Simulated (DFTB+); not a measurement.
**OCS (carbonyl sulfide): DFTB2**

Aim: the electronic atomisation energy of OCS (carbonyl sulfide) at DFTB2, from 4 runs. 

Program for the calculation: DFTB+ 25.1.

7 further runs of the same task are left out: 7 set aside as unsound or not needed.

### Step 1. The molecule

OCS: 3 atoms, total charge 0, spin state singlet. As SMILES, `O=C=S`. Geometry: optimised at DFTB2.

Bond lengths: O1–C2 1.153 Å, C2–S3 1.574 Å. Angles: O1–C2–S3 180.0°.

### Step 2. Vibrational wavenumbers at DFTB2

Input file start.gen:

```
3 C
O C S
   1  1      0.926187      0.687516      0.584791
   2  2      0.100385      0.074502      0.063375
   3  3     -1.026560     -0.762028     -0.648177
```

Input file dftb_in.hsd:

```
Geometry = GenFormat {
  <<< "start.gen"
}

Driver = SecondDerivatives {
  Delta = 0.001
}

Hamiltonian = DFTB {
  SCC = Yes
  SlaterKosterFiles = Type2FileNames {
    Prefix = "slakos/"
    Separator = ""
    Suffix = ".spl"
    LowerCaseTypeName = Yes
  }
  MaxAngularMomentum {
    O = "p"
    C = "p"
    S = "d"
  }
  SCCTolerance = 1e-09
  Filling = Fermi {
    Temperature [Kelvin] = 300
  }
}

Options {
  WriteResultsTag = Yes
}

ParserOptions {
  ParserVersion = 14
}
```

On the command line:

```bash
$ dftb+ > dftb.out && modes > modes.log
```

The log of the run:

```text
|  DFTB+ development version (commit: a23bfb2)

Reading input file 'dftb_in.hsd'
Parser version: 14

--------------------------------------------------------------------------------
Reading SK-files:
./slakos/oo.spl
./slakos/oc.spl
./slakos/os.spl
./slakos/cc.spl
./slakos/cs.spl
./slakos/ss.spl
Done.

Processed input in HSD format written to 'dftb_pin.hsd'

Starting initialization...
--------------------------------------------------------------------------------
OpenMP threads:              1
Chosen random seed:          481684129
Current stacksize:           unlimited
Mode:                        2nd derivatives calculation
Mode:                        Calculated for atoms:
           1           2           3
Self consistent charges:     Yes
SCC-tolerance:                 0.100000E-08
Max. scc iterations:                    100
Shell resolved Hubbard:      No
Spin polarisation:           No
Nr. of up electrons:             8.000000
Nr. of down electrons:           8.000000
Periodic boundaries:         No
Electronic solver:           Relatively robust
Mixer:                       Broyden mixer
Mixing parameter:                  0.200000
Nr. of chrg. vec. in memory:            100
Max. SCC-cycles:                        100
Electronic temperature:              0.950045E-03 H      0.258520E-01 eV
Initial charges:             Set automatically (system chrg:   0.000E+00)
Included shells:             O:  s, p
                             C:  s, p
                             S:  s, p, d
Extra options:
                             Mulliken analysis
Force type                   original

--------------------------------------------------------------------------------

***  Geometry step: 0

 iSCC Total electronic   Diff electronic      SCC error
    1   -0.77568868E+01    0.00000000E+00    0.76533257E+00
    2   -0.77671075E+01   -0.77568868E+01    0.48183737E+00
    3   -0.77731131E+01   -0.10220711E-01    0.34438444E-01
    4   -0.77732462E+01   -0.60056120E-02    0.30223315E-01
    5   -0.77733463E+01   -0.13304519E-03    0.30153167E-03
    6   -0.77733463E+01   -0.10009698E-03    0.40991791E-05
    7   -0.77733463E+01   -0.14554579E-07    0.14791088E-07
    8   -0.77733463E+01   -0.21138646E-11    0.19264590E-11

Total Energy:                       -7.4868417976 H         -203.7273 eV
Extrapolated to 0K:                 -7.4868417976 H         -203.7273 eV
Total Mermin free energy:           -7.4868417976 H         -203.7273 eV
Force related energy:               -7.4868417976 H         -203.7273 eV

--------------------------------------------------------------------------------

***  Geometry step: 1

 iSCC Total electronic   Diff electronic      SCC error
    1   -0.77725119E+01    0.00000000E+00    0.19902032E-02
    2   -0.77725125E+01    0.83437494E-03    0.59345990E-03
    3   -0.77725125E+01   -0.59446045E-06    0.44243729E-04
    4   -0.77725125E+01   -0.52923264E-07    0.42948949E-06
    5   -0.77725125E+01   -0.53514526E-10    0.18697488E-10

Total Energy:                       -7.4868417929 H         -203.7273 eV
Extrapolated to 0K:                 -7.4868417929 H         -203.7273 eV
Total Mermin free energy:           -7.4868417929 H         -203.7273 eV
Force related energy:               -7.4868417929 H         -203.7273 eV

--------------------------------------------------------------------------------

***  Geometry step: 2

 iSCC Total electronic   Diff electronic      SCC error
    1   -0.77732383E+01    0.00000000E+00    0.17304505E-02
    2   -0.77732387E+01   -0.72572044E-03    0.51824753E-03
    3   -0.77732387E+01   -0.44904400E-06    0.38730696E-04
    4   -0.77732387E+01   -0.40318555E-07    0.32843167E-06
    5   -0.77732387E+01   -0.41080028E-10    0.12415402E-10

Total Energy:                       -7.4868419234 H         -203.7273 eV
Extrapolated to 0K:                 -7.4868419234 H         -203.7273 eV
Total Mermin free energy:           -7.4868419234 H         -203.7273 eV
Force related energy:               -7.4868419234 H         -203.7273 eV

--------------------------------------------------------------------------------

***  Geometry step: 3

 iSCC Total electronic   Diff electronic      SCC error
    1   -0.77726195E+01    0.00000000E+00    0.14770025E-02
    2   -0.77726198E+01    0.61925534E-03    0.44070385E-03
    3   -0.77726198E+01   -0.32736856E-06    0.32864129E-04
    4   -0.77726198E+01   -0.29180915E-07    0.23698310E-06
    5   -0.77726198E+01   -0.29534597E-10    0.76587625E-11

Total Energy:                       -7.4868419181 H         -203.7273 eV
Extrapolated to 0K:                 -7.4868419181 H         -203.7273 eV
Total Mermin free energy:           -7.4868419181 H         -203.7273 eV
Force related energy:               -7.4868419181 H         -203.7273 eV

--------------------------------------------------------------------------------

***  Geometry step: 4

 iSCC Total electronic   Diff electronic      SCC error
    1   -0.77731922E+01    0.00000000E+00    0.13646719E-02
    2   -0.77731924E+01   -0.57232020E-03    0.40856317E-03
    3   -0.77731925E+01   -0.27928656E-06    0.30515605E-04
    4   -0.77731925E+01   -0.25061256E-07    0.20409297E-06
    5   -0.77731925E+01   -0.25497826E-10    0.60866867E-11

Total Energy:                       -7.4868419651 H         -203.7273 eV
Extrapolated to 0K:                 -7.4868419651 H         -203.7273 eV
Total Mermin free energy:           -7.4868419651 H         -203.7273 eV
Force related energy:               -7.4868419651 H         -203.7273 eV

--------------------------------------------------------------------------------

***  Geometry step: 5

 iSCC Total electronic   Diff electronic      SCC error
    1   -0.77726658E+01    0.00000000E+00    0.12561654E-02
    2   -0.77726660E+01    0.52667841E-03    0.37491134E-03
    3   -0.77726661E+01   -0.23678076E-06    0.27959962E-04
    4   -0.77726661E+01   -0.21117374E-07    0.17154706E-06
    5   -0.77726661E+01   -0.21380231E-10    0.47148951E-11

Total Energy:                       -7.4868419615 H         -203.7273 eV
Extrapolated to 0K:                 -7.4868419615 H         -203.7273 eV
Total Mermin free energy:           -7.4868419615 H         -203.7273 eV
Force related energy:               -7.4868419615 H         -203.7273 eV

--------------------------------------------------------------------------------

***  Geometry step: 6

 iSCC Total electronic   Diff electronic      SCC error
    1   -0.77726762E+01    0.00000000E+00    0.71138487E-03
    2   -0.77726763E+01   -0.10177959E-04    0.20820169E-03
    3   -0.77726763E+01   -0.90155892E-07    0.20276963E-04
    4   -0.77726763E+01   -0.80437150E-08    0.64468289E-07
    5   -0.77726763E+01   -0.10935253E-10    0.65814021E-12

Total Energy:                       -7.4868417007 H         -203.7273 eV
Extrapolated to 0K:                 -7.4868417007 H         -203.7273 eV
Total Mermin free energy:           -7.4868417007 H         -203.7273 eV
Force related energy:               -7.4868417007 H         -203.7273 eV

--------------------------------------------------------------------------------

***  Geometry step: 7

 iSCC Total electronic   Diff electronic      SCC error
    1   -0.77731813E+01    0.00000000E+00    0.26748798E-02
    2   -0.77731825E+01   -0.50496778E-03    0.76048287E-03
    3   -0.77731826E+01   -0.11768720E-05    0.12080940E-04
    4   -0.77731826E+01   -0.10545507E-06    0.81205047E-06
    5   -0.77731826E+01   -0.38671288E-11    0.40274006E-10

Total Energy:                       -7.4868416975 H         -203.7273 eV
Extrapolated to 0K:                 -7.4868416975 H         -203.7273 eV
Total Mermin free energy:           -7.4868416975 H         -203.7273 eV
Force related energy:               -7.4868416975 H         -203.7273 eV

--------------------------------------------------------------------------------

***  Geometry step: 8

 iSCC Total electronic   Diff electronic      SCC error
    1   -0.77727404E+01    0.00000000E+00    0.23346405E-02
    2   -0.77727413E+01    0.44216090E-03    0.66066494E-03
    3   -0.77727414E+01   -0.89676762E-06    0.10909305E-04
    4   -0.77727414E+01   -0.79726351E-07    0.64072717E-06
    5   -0.77727414E+01   -0.32089886E-11    0.26375346E-10

Total Energy:                       -7.4868418592 H         -203.7273 eV
Extrapolated to 0K:                 -7.4868418592 H         -203.7273 eV
Total Mermin free energy:           -7.4868418592 H         -203.7273 eV
Force related energy:               -7.4868418592 H         -203.7273 eV

--------------------------------------------------------------------------------

***  Geometry step: 9

 iSCC Total electronic   Diff electronic      SCC error
    1   -0.77731165E+01    0.00000000E+00    0.19861321E-02
    2   -0.77731172E+01   -0.37510685E-03    0.56429454E-03
    3   -0.77731172E+01   -0.64886506E-06    0.90044267E-05
    4   -0.77731172E+01   -0.58075717E-07    0.45682657E-06
    5   -0.77731172E+01   -0.21591617E-11    0.16449953E-10

Total Energy:                       -7.4868418597 H         -203.7273 eV
Extrapolated to 0K:                 -7.4868418597 H         -203.7273 eV
Total Mermin free energy:           -7.4868418597 H         -203.7273 eV
Force related energy:               -7.4868418597 H         -203.7273 eV

--------------------------------------------------------------------------------

***  Geometry step: 10

 iSCC Total electronic   Diff electronic      SCC error
    1   -0.77727688E+01    0.00000000E+00    0.18403925E-02
    2   -0.77727694E+01    0.34839140E-03    0.52099886E-03
    3   -0.77727694E+01   -0.55726170E-06    0.85541175E-05
    4   -0.77727694E+01   -0.49570810E-07    0.39989994E-06
    5   -0.77727694E+01   -0.19753088E-11    0.12934986E-10

Total Energy:                       -7.4868419145 H         -203.7273 eV
Extrapolated to 0K:                 -7.4868419145 H         -203.7273 eV
Total Mermin free energy:           -7.4868419145 H         -203.7273 eV
Force related energy:               -7.4868419145 H         -203.7273 eV

--------------------------------------------------------------------------------

***  Geometry step: 11

 iSCC Total electronic   Diff electronic      SCC error
    1   -0.77730886E+01    0.00000000E+00    0.16895570E-02
    2   -0.77730890E+01   -0.31914028E-03    0.47989369E-03
    3   -0.77730891E+01   -0.46956343E-06    0.76758588E-05
    4   -0.77730891E+01   -0.42006859E-07    0.33276502E-06
    5   -0.77730891E+01   -0.15711876E-11    0.10124346E-10

Total Energy:                       -7.4868419133 H         -203.7273 eV
Extrapolated to 0K:                 -7.4868419133 H         -203.7273 eV
Total Mermin free energy:           -7.4868419133 H         -203.7273 eV
Force related energy:               -7.4868419133 H         -203.7273 eV

--------------------------------------------------------------------------------

***  Geometry step: 12

 iSCC Total electronic   Diff electronic      SCC error
    1   -0.77727656E+01    0.00000000E+00    0.50076978E-03
    2   -0.77727656E+01    0.32351583E-03    0.15716471E-03
    3   -0.77727656E+01   -0.34280447E-07    0.24008712E-04
    4   -0.77727656E+01   -0.31018210E-08    0.25139728E-07
    5   -0.77727656E+01   -0.16171953E-10    0.34061642E-12

Total Energy:                       -7.4868419512 H         -203.7273 eV
Extrapolated to 0K:                 -7.4868419512 H         -203.7273 eV
Total Mermin free energy:           -7.4868419512 H         -203.7273 eV
Force related energy:               -7.4868419512 H         -203.7273 eV

--------------------------------------------------------------------------------

***  Geometry step: 13

 iSCC Total electronic   Diff electronic      SCC error
    1   -0.77730930E+01    0.00000000E+00    0.78660873E-03
    2   -0.77730931E+01   -0.32736755E-03    0.25864905E-03
    3   -0.77730931E+01   -0.10057756E-06    0.57228450E-04
    4   -0.77730931E+01   -0.92239807E-08    0.71165996E-07
    5   -0.77730931E+01   -0.85970342E-10    0.36237680E-12

Total Energy:                       -7.4868419592 H         -203.7273 eV
Extrapolated to 0K:                 -7.4868419592 H         -203.7273 eV
Total Mermin free energy:           -7.4868419592 H         -203.7273 eV
Force related energy:               -7.4868419592 H         -203.7273 eV

--------------------------------------------------------------------------------

***  Geometry step: 14

 iSCC Total electronic   Diff electronic      SCC error
    1   -0.77728077E+01    0.00000000E+00    0.68545065E-03
    2   -0.77728078E+01    0.28539399E-03    0.22529187E-03
    3   -0.77728078E+01   -0.76376551E-07    0.49831069E-04
    4   -0.77728078E+01   -0.70003487E-08    0.53965253E-07
    5   -0.77728078E+01   -0.65232264E-10    0.24114044E-12

Total Energy:                       -7.4868420084 H         -203.7273 eV
Extrapolated to 0K:                 -7.4868420084 H         -203.7273 eV
Total Mermin free energy:           -7.4868420084 H         -203.7273 eV
Force related energy:               -7.4868420084 H         -203.7273 eV

--------------------------------------------------------------------------------

***  Geometry step: 15

 iSCC Total electronic   Diff electronic      SCC error
    1   -0.77730508E+01    0.00000000E+00    0.58391264E-03
    2   -0.77730508E+01   -0.24302444E-03    0.19198833E-03
    3   -0.77730508E+01   -0.55422131E-07    0.42477801E-04
    4   -0.77730508E+01   -0.50823248E-08    0.39207595E-07
    5   -0.77730508E+01   -0.47374549E-10    0.14699353E-12

Total Energy:                       -7.4868420132 H         -203.7273 eV
Extrapolated to 0K:                 -7.4868420132 H         -203.7273 eV
Total Mermin free energy:           -7.4868420132 H         -203.7273 eV
Force related energy:               -7.4868420132 H         -203.7273 eV

--------------------------------------------------------------------------------

***  Geometry step: 16

 iSCC Total electronic   Diff electronic      SCC error
    1   -0.77728259E+01    0.00000000E+00    0.54039612E-03
    2   -0.77728259E+01    0.22498864E-03    0.17762446E-03
    3   -0.77728259E+01   -0.47470652E-07    0.39292815E-04
    4   -0.77728259E+01   -0.43511452E-08    0.33545771E-07
    5   -0.77728259E+01   -0.40558668E-10    0.12256862E-12

Total Energy:                       -7.4868420272 H         -203.7273 eV
Extrapolated to 0K:                 -7.4868420272 H         -203.7273 eV
Total Mermin free energy:           -7.4868420272 H         -203.7273 eV
Force related energy:               -7.4868420272 H         -203.7273 eV

--------------------------------------------------------------------------------

***  Geometry step: 17

 iSCC Total electronic   Diff electronic      SCC error
    1   -0.77730326E+01    0.00000000E+00    0.49668232E-03
    2   -0.77730327E+01   -0.20672484E-03    0.16330370E-03
    3   -0.77730327E+01   -0.40099970E-07    0.36131428E-04
    4   -0.77730327E+01   -0.36771208E-08    0.28365755E-07
    5   -0.77730327E+01   -0.34272141E-10    0.91926466E-13

Total Energy:                       -7.4868420321 H         -203.7273 eV
Extrapolated to 0K:                 -7.4868420321 H         -203.7273 eV
Total Mermin free energy:           -7.4868420321 H         -203.7273 eV
Force related energy:               -7.4868420321 H         -203.7273 eV

Second derivatives completed
Hessian matrix written to hessian.out
Born charges matrix written to born.out

--------------------------------------------------------------------------------
--------------------------------------------------------------------------------
SCC                                    +       0.05 ( 93.0%)       0.06 ( 90.2%)
--------------------------------------------------------------------------------
Missing                                +       0.00 (  7.0%)       0.01 (  9.8%)
Total                                  =       0.06 (100.0%)       0.06 (100.0%)
--------------------------------------------------------------------------------
```

It wrote modes.log:

```text
|  DFTB+ (MODES 0.03)

Interpreting input file 'modes_in.hsd'
--------------------------------------------------------------------------------
--------------------------------------------------------------------------------

Starting main program

 Vibrational modes
      freq.
Mode  cm-1
    1   -0.00
    2   -0.00
    3   -0.00
    4    0.00
    5    0.00
    6    0.00
    7  400.04
    8  891.42
    9 2151.32
```

It took 0.14 s on 1 thread of Intel Xeon Platinum 8259CL at 2.50GHz (Skylake/Cascade Lake), shared host.

(Continued in part 2 of 2.)
